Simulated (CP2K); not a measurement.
# H2Se (hydrogen selenide) at PM6

What is the energy difference between two shapes of H2Se (hydrogen selenide) at PM6? 

The calculation is run with CP2K 2026.2.

2 further runs of the same task are left out: 2 set aside as unsound or not needed.

## 1. The molecule

H2Se has 3 atoms, charge 0, and is taken as a singlet. SMILES: `[SeH2]`. Geometry: a GFN2-xTB relaxation, a rough one for these elements and not checked as a minimum.

Bond lengths: Se1–H2 1.438 Å, Se1–H3 1.438 Å. Angles: H2–Se1–H3 91.2°.

## 2. Energy and forces at PM6

The input, molecule.xyz:

```xyz
3

Se     0.549910    -0.269430     0.274820
H      0.044450     1.070610     0.141020
H     -0.594360    -0.801190    -0.415830
```

The input, molecule.inp:

```
&FORCE_EVAL
    METHOD QS
    &DFT
        &QS
            METHOD PM6
            EPS_DEFAULT 1.0E-10
            &SE
                &COULOMB
                    CUTOFF [angstrom] 50
                    RC_RANGE [angstrom] 0
                &END COULOMB
                &EXCHANGE
                    CUTOFF [angstrom] 50
                    RC_RANGE [angstrom] 0
                &END EXCHANGE
            &END SE
        &END QS
        &POISSON
            PERIODIC NONE
            POISSON_SOLVER ANALYTIC
        &END POISSON
        &SCF
            SCF_GUESS ATOMIC
            EPS_SCF 1.0E-07
            MAX_SCF 150
            ADDED_MOS 2
            &DIAGONALIZATION
                ALGORITHM STANDARD
            &END DIAGONALIZATION
            &MIXING
                METHOD DIRECT_P_MIXING
                ALPHA 0.4
            &END MIXING
        &END SCF
        ! extra output
        &PRINT
            &MOMENTS
                PERIODIC F
                REFERENCE COM
                MAX_MOMENT 1
            &END MOMENTS
            &MO ON
                ENERGIES T
                OCCUPATION_NUMBERS T
                NDIGITS 6
                &EACH
                    QS_SCF 0
                &END EACH
                ADD_LAST NUMERIC
            &END MO
            &HIRSHFELD OFF
            &END HIRSHFELD
        &END PRINT
    &END DFT
    &SUBSYS
        ! box in angstrom
        &CELL
            ABC 11.1 11.9 10.7
            PERIODIC NONE
        &END CELL
        &TOPOLOGY
            COORD_FILE_NAME molecule.xyz
            COORD_FILE_FORMAT XYZ
            &CENTER_COORDINATES
            &END CENTER_COORDINATES
        &END TOPOLOGY
    &END SUBSYS
    &PRINT
        &FORCES ON
        &END FORCES
    &END PRINT
&END FORCE_EVAL

&GLOBAL
    PROJECT_NAME molecule
    RUN_TYPE ENERGY_FORCE
    PRINT_LEVEL MEDIUM
&END GLOBAL
```

The run is started by

```sh
$ OMP_NUM_THREADS=1 cp2k.psmp -i molecule.inp -o molecule.out
```

Standard output:

```text
CP2K| version string:                                       CP2K version 2026.2
[...]
 GLOBAL| Method name                                                        CP2K
[...]
 GLOBAL| Run type                                                   ENERGY_FORCE
[...]
                             - Atoms:                                          3
[...]
                             - Spherical basis functions:                      6
[...]
 Number of electrons:                                                          8
[...]
     1 P_Mix/Diag. 0.40E+00    0.0     0.92275935        -4.9450411019 -4.95E+00
[...]
    12 DIIS/Diag.  0.24E-08    0.0     0.00000001        -6.2013920594 -4.26E-14
  *** SCF run converged in    12 steps ***
  Core-core repulsion energy [eV]:                             88.19965124496616
  Core Hamiltonian energy [eV]:                              -239.02819705703283
  Two-electron integral energy [eV]:                          -35.83982792355709
  Electronic energy [eV]:                                    -256.94811101881135
  Total energy [eV]:                                         -168.74845977384521
  Atomic reference energy [eV]:                               168.64166593378397
  Heat of formation [kcal/mol]:                                -2.46272465200525
[...]
 SE_DIPOLE| Moment [Debye]          1.03570847      -0.50743611       0.51759435
 SE_DIPOLE| Derivative [a.u.]       0.00000000       0.00000000       0.00000000
 ENERGY| Total FORCE_EVAL ( QS ) energy [hartree]             -6.201392059418803
 FORCES| Atomic forces [hartree/bohr]
 FORCES|   Atom     x               y               z               |f|
 FORCES|      1  1.47542454E-02 -7.23144342E-03  7.37312324E-03   1.80095663E-02
 FORCES|      2 -5.25227384E-03  9.84523586E-03 -1.83396133E-03   1.13083360E-02
 FORCES|      3 -9.50197155E-03 -2.61379244E-03 -5.53916191E-03   1.13049409E-02
 FORCES| Sum    -3.46944695E-17 -1.38777878E-17 -2.25514052E-17
 FORCES| Total atomic force                                       4.36447601E-17
[...]
```

It took 0.46 s on 1 thread of Arm Neoverse N1, shared host; peak memory 0.14 GiB.

## 3. The distorted shape, same level

The input, molecule.xyz:

```xyz
3

Se     0.459738    -0.180490     0.306889
H      0.039829     1.148869     0.229778
H     -0.660026    -0.793573    -0.436247
```

The input, molecule.inp:

```
&GLOBAL
 PROJECT_NAME molecule
 RUN_TYPE ENERGY_FORCE
 PRINT_LEVEL MEDIUM
&END GLOBAL

&FORCE_EVAL
 METHOD Quickstep
 &DFT
  &QS
   METHOD PM6
   EPS_DEFAULT 1.0E-10
   &SE
    &COULOMB
     CUTOFF [angstrom] 50
     RC_RANGE [angstrom] 0
    &END COULOMB
    &EXCHANGE
     CUTOFF [angstrom] 50
     RC_RANGE [angstrom] 0
    &END EXCHANGE
   &END SE
  &END QS
  &POISSON
   PERIODIC NONE
   POISSON_SOLVER ANALYTIC
  &END POISSON
  &SCF
   SCF_GUESS ATOMIC
   EPS_SCF 1.0E-07
   MAX_SCF 150
   ADDED_MOS 2
   &DIAGONALIZATION
    ALGORITHM STANDARD
   &END DIAGONALIZATION
   &MIXING
    METHOD DIRECT_P_MIXING
    ALPHA 0.4
   &END MIXING
  &END SCF
  &PRINT
   &MOMENTS
    PERIODIC F
    REFERENCE COM
    MAX_MOMENT 1
   &END MOMENTS
   &MO ON
    ENERGIES T
    OCCUPATION_NUMBERS T
    NDIGITS 6
    &EACH
     QS_SCF 0
    &END EACH
    ADD_LAST NUMERIC
   &END MO
   &HIRSHFELD OFF
   &END HIRSHFELD
  &END PRINT
 &END DFT
 &SUBSYS
  &CELL
   ABC 11.1 11.9 10.7
   PERIODIC NONE
  &END CELL
  &TOPOLOGY
   COORD_FILE_NAME molecule.xyz
   COORD_FILE_FORMAT XYZ
   &CENTER_COORDINATES
   &END CENTER_COORDINATES
  &END TOPOLOGY
 &END SUBSYS
 &PRINT
  &FORCES ON
  &END FORCES
 &END PRINT
&END FORCE_EVAL
```

The run is started by

```sh
$ OMP_NUM_THREADS=1 cp2k.psmp -i molecule.inp -o molecule.out
```

Standard output:

```text
CP2K| version string:                                       CP2K version 2026.2
[...]
 GLOBAL| Method name                                                        CP2K
[...]
 GLOBAL| Run type                                                   ENERGY_FORCE
[...]
                             - Atoms:                                          3
[...]
                             - Spherical basis functions:                      6
[...]
 Number of electrons:                                                          8
[...]
     1 P_Mix/Diag. 0.40E+00    0.0     0.92702805        -4.9433722278 -4.94E+00
[...]
    12 DIIS/Diag.  0.93E-07    0.0     0.00000009        -6.1980464066 -1.52E-12
  *** SCF run converged in    12 steps ***
  Core-core repulsion energy [eV]:                             88.00831489841435
  Core Hamiltonian energy [eV]:                              -239.01009199679967
  Two-electron integral energy [eV]:                          -35.31128566319388
  Electronic energy [eV]:                                    -256.66573482839664
  Total energy [eV]:                                         -168.65741992998227
  Atomic reference energy [eV]:                               168.64166593378397
  Heat of formation [kcal/mol]:                                -0.36329581165815
[...]
 SE_DIPOLE| Moment [Debye]          1.03907116      -0.41515525       0.56237637
 SE_DIPOLE| Derivative [a.u.]       0.00000000       0.00000000       0.00000000
 ENERGY| Total FORCE_EVAL ( QS ) energy [hartree]             -6.198046406572092
 FORCES| Atomic forces [hartree/bohr]
 FORCES|   Atom     x               y               z               |f|
 FORCES|      1  1.71684866E-02 -3.96634032E-02  5.05160393E-03   4.35139194E-02
 FORCES|      2 -1.77987754E-02  2.91007126E-02 -6.79070934E-03   3.47816276E-02
 FORCES|      3  6.30288843E-04  1.05626905E-02  1.73910542E-03   1.07234408E-02
 FORCES| Sum    -6.93889390E-18 -4.16333634E-17  1.73472348E-18
 FORCES| Total atomic force                                       4.22432771E-17
[...]
```

Wall time 0.45 s (1 thread of Arm Neoverse N1, shared host); peak memory 0.14 GiB.

## 4. What came out

Level: PM6.

| quantity | value |
| --- | --- |
| first shape: total energy | -6.20139 Eh |
| first shape: dipole moment | 1.26 D |
| first shape: HOMO energy | -8.77 eV |
| first shape: LUMO energy | 1.49 eV |
| first shape: HOMO–LUMO gap | 10.26 eV |
| first shape: heat of formation at this unrelaxed shape | -2.5 kcal/mol |
| first shape: largest force on an atom | 0.926 eV/Å |
| distorted shape: total energy | -6.19805 Eh |
| distorted shape: dipole moment | 1.25 D |
| distorted shape: HOMO energy | -8.76 eV |
| distorted shape: LUMO energy | 1.27 eV |
| distorted shape: HOMO–LUMO gap | 10.03 eV |
| distorted shape: heat of formation at this unrelaxed shape | -0.4 kcal/mol |
| distorted shape: largest force on an atom | 2.238 eV/Å |
| energy change with the atoms displaced | 0.091 eV |

What this shows: With the atoms displaced the energy rises by 0.09 eV (2.1 kcal/mol). The first shape isn't relaxed at this level, so the change isn't measured from a minimum. The largest force (first shape) is 0.93 eV/Å: the shape isn't a stationary point for this species at this level.
